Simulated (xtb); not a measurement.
# One shape, several levels: doublet C2H8SiTe+

We compute a comparison of 3 runs (GFN2-xTB, GFN0-xTB, GFN1-xTB) of doublet C2H8SiTe+. 

The calculation is run with xtb 6.7.1.

10 further runs of the same task are left out: 10 set aside as unsound or not needed.

### Step 1. Starting point

The species is C2H8SiTe+ (12 atoms), meant as a doublet with charge +1. As SMILES of the parent species, `CC[Te][SiH3]`. The shape is that of a PBE0-D4/def2-TZVP optimisation. This is one conformer, not always the lowest. That shape belongs to the parent species and isn't relaxed for this state.

Bond lengths: C1–C2 1.513 Å, C2–Te3 2.166 Å, Te3–Si4 2.482 Å, C1–H5 1.092 Å, C1–H6 1.094 Å, C1–H7 1.092 Å, C2–H8 1.089 Å, C2–H9 1.089 Å, Si4–H10 1.485 Å, Si4–H11 1.487 Å, Si4–H12 1.487 Å. Some angles: C1–C2–Te3 110.5°, C2–Te3–Si4 94.4°, C1–C2–H8 111.7°, C1–C2–H9 111.7°, Te3–C2–H8 106.8°, Te3–C2–H9 106.8°, C2–C1–H5 111.6°, C2–C1–H6 110.2°, C2–C1–H7 111.6°, Te3–Si4–H10 106.8°.

### Step 2. Energy and gradient at GFN2-xTB (run 1)

File geom.xyz:

```xyz
12

C     -0.23590000     2.11860000     0.75910000
C     -0.26640000     0.62440000     0.52050000
Te     0.84610000     0.11910000    -1.26850000
Si     0.43560000    -2.32020000    -1.06440000
H      0.78510000     2.48310000     0.89290000
H     -0.79950000     2.36810000     1.66310000
H     -0.68260000     2.66770000    -0.07280000
H     -1.28250000     0.25980000     0.37360000
H      0.19200000     0.07520000     1.34220000
H      1.11680000    -2.96740000    -2.21380000
H      0.98700000    -2.85460000     0.20920000
H     -1.01860000    -2.62890000    -1.10690000
```

Command:

```
$ xtb geom.xyz --grad -c 1 --uhf 1 > run.log
```

The log of the run:

```text
* xtb version 6.7.1
[...]
          :  # basis functions                  36          :
[...]
          :  # electrons                        25          :
[...]
          :  Hamiltonian                  GFN2-xTB          :
[...]
          :  net charge                          1          :
          :  unpaired electrons                  1          :
[...]
   *** convergence criteria satisfied after 18 iterations ***
[...]
         ::                     SUMMARY                     ::
         :::::::::::::::::::::::::::::::::::::::::::::::::::::
         :: total energy             -12.718373793690 Eh    ::
         :: gradient norm              0.047446610840 Eh/a0 ::
         :: HOMO-LUMO gap              3.942053660050 eV    ::
         ::.................................................::
         :: SCC energy               -12.850953702214 Eh    ::
         :: -> isotropic ES            0.106250599556 Eh    ::
         :: -> anisotropic ES         -0.007504617981 Eh    ::
         :: -> anisotropic XC          0.000375459198 Eh    ::
         :: -> dispersion             -0.006540240570 Eh    ::
         :: repulsion energy           0.132579908524 Eh    ::
         :: add. restraining           0.000000000000 Eh    ::
         :: total charge               1.000000000207 e     ::
         :::::::::::::::::::::::::::::::::::::::::::::::::::::
[...]
        13        1.0000           -0.5693924             -15.4940 (HOMO)
        14                         -0.4245245             -11.5519 (LUMO)
[...]
          | TOTAL ENERGY              -12.718373793690 Eh   |
          | GRADIENT NORM               0.047446610840 Eh/α |
          | HOMO-LUMO GAP               3.942053660050 eV   |
           -------------------------------------------------
[...]
```

Standard error:

```text
normal termination of xtb
```

It took 0.054 s on 1 thread of Intel Xeon Platinum 8259CL at 2.50GHz (Skylake/Cascade Lake), shared host.

### Step 3. Energy and forces at GFN0-xTB (run 2)

File geom.xyz:

```xyz
12
C2H8SiTe
C     -0.23590     2.11860     0.75910
C     -0.26640     0.62440     0.52050
Te     0.84610     0.11910    -1.26850
Si     0.43560    -2.32020    -1.06440
H      0.78510     2.48310     0.89290
H     -0.79950     2.36810     1.66310
H     -0.68260     2.66770    -0.07280
H     -1.28250     0.25980     0.37360
H      0.19200     0.07520     1.34220
H      1.11680    -2.96740    -2.21380
H      0.98700    -2.85460     0.20920
H     -1.01860    -2.62890    -1.10690
```

Command:

```
$ xtb --chrg 1 --uhf 1 --grad --gfn 0 -- geom.xyz > run.log
```

The log of the run:

```text
* xtb version 6.7.1
[...]
          :  # basis functions                  44          :
[...]
          :  # electrons                        25          :
[...]
 Zeroth order Hamiltonian       ...        0 min,  0.001 sec ( 10.024%)
[...]
         ::                     SUMMARY                     ::
         :::::::::::::::::::::::::::::::::::::::::::::::::::::
         :: total energy             -11.961391048183 Eh    ::
         :: gradient norm              0.035113653441 Eh/a0 ::
         :: HOMO-LUMO gap              3.675978267759 eV    ::
         ::.................................................::
         :: H0 energy                -13.419136462947 Eh    ::
         :: repulsion energy           0.157299618378 Eh    ::
         :: electrostat energy         1.303069143257 Eh    ::
         :: -> Gsolv                   0.000000000000 Eh    ::
         ::    -> Gsasa                0.000000000000 Eh    ::
         ::    -> Gshift               0.000000000000 Eh    ::
         :: dispersion energy         -0.002623346872 Eh    ::
         :: short-range corr.          0.000000000000 Eh    ::
         :: add. restraining           0.000000000000 Eh    ::
         :: total charge               1.000000000000 e     ::
         :::::::::::::::::::::::::::::::::::::::::::::::::::::
[...]
        13        1.0002           -0.4164854             -11.3331 (HOMO)
        14                         -0.2813957              -7.6572 (LUMO)
[...]
          | TOTAL ENERGY              -11.961391048183 Eh   |
          | GRADIENT NORM               0.035113653441 Eh/α |
          | HOMO-LUMO GAP               3.675978267759 eV   |
           -------------------------------------------------
[...]
```

Standard error:

```text
normal termination of xtb
```

It took 0.072 s on 1 thread of Intel Xeon Platinum 8259CL at 2.50GHz (Skylake/Cascade Lake), shared host.

### Step 4. Energy and forces at GFN1-xTB (run 3)

File start.xyz:

```xyz
12

C     -0.23590000     2.11860000     0.75910000
C     -0.26640000     0.62440000     0.52050000
Te     0.84610000     0.11910000    -1.26850000
Si     0.43560000    -2.32020000    -1.06440000
H      0.78510000     2.48310000     0.89290000
H     -0.79950000     2.36810000     1.66310000
H     -0.68260000     2.66770000    -0.07280000
H     -1.28250000     0.25980000     0.37360000
H      0.19200000     0.07520000     1.34220000
H      1.11680000    -2.96740000    -2.21380000
H      0.98700000    -2.85460000     0.20920000
H     -1.01860000    -2.62890000    -1.10690000
```

Command:

```
$ xtb start.xyz --grad --chrg 1 -u 1 --gfn 1 > start.out 2> xtb.err
```

The log of the run:

```text
* xtb version 6.7.1
[...]
          :  # basis functions                  44          :
[...]
          :  # electrons                        25          :
[...]
          :  Hamiltonian                  GFN1-xTB          :
[...]
          :  net charge                          1          :
          :  unpaired electrons                  1          :
[...]
   *** convergence criteria satisfied after 11 iterations ***
[...]
         ::                     SUMMARY                     ::
         :::::::::::::::::::::::::::::::::::::::::::::::::::::
         :: total energy             -13.699161481081 Eh    ::
         :: gradient norm              0.034304007966 Eh/a0 ::
         :: HOMO-LUMO gap              4.488449962996 eV    ::
         ::.................................................::
         :: SCC energy               -13.827995863760 Eh    ::
         :: -> electrostatic           0.105723158454 Eh    ::
         :: repulsion energy           0.133290694825 Eh    ::
         :: dispersion energy         -0.004456312146 Eh    ::
         :: halogen bond corr.         0.000000000000 Eh    ::
         :: add. restraining           0.000000000000 Eh    ::
         :: total charge               1.000000000321 e     ::
         :::::::::::::::::::::::::::::::::::::::::::::::::::::
[...]
        13        1.0005           -0.6245652             -16.9953 (HOMO)
        14                         -0.4596177             -12.5068 (LUMO)
[...]
          | TOTAL ENERGY              -13.699161481081 Eh   |
          | GRADIENT NORM               0.034304007966 Eh/α |
          | HOMO-LUMO GAP               4.488449962996 eV   |
           -------------------------------------------------
[...]
```

Standard error:

```text
normal termination of xtb
```

It took 0.054 s on 1 thread of Intel Xeon Platinum 8259CL at 2.50GHz (Skylake/Cascade Lake), shared host.

### Step 5. Overview of the runs

| run | level | energy (Eh) | HOMO energy (eV) | LUMO energy (eV) | dispersion energy (kJ/mol) | wall time |
| --- | --- | --- | --- | --- | --- | --- |
| 1 | GFN2-xTB | -12.718374 | -15.49 | -11.55 | -17.17 | 0.054 s |
| 2 | GFN0-xTB | -11.961391 | -11.33 | -7.66 | -6.89 | 0.072 s |
| 3 | GFN1-xTB | -13.699161 | -17.00 | -12.51 | -11.70 | 0.054 s |

### Step 6. Summary of results

| quantity | value |
| --- | --- |
| run 3: total energy | -13.69916 Eh |
| run 3: HOMO energy (partly filled) | -17.00 eV |
| run 3: LUMO energy | -12.51 eV |
| run 3: dispersion energy | -11.70 kJ/mol |
| run 3: largest force on an atom | 1.377 eV/Å |

What this shows: Force-field and semi-empirical energies have zeros of their own, so their totals don't compare. All runs together took 0.18 s, the longest 0.072 s.
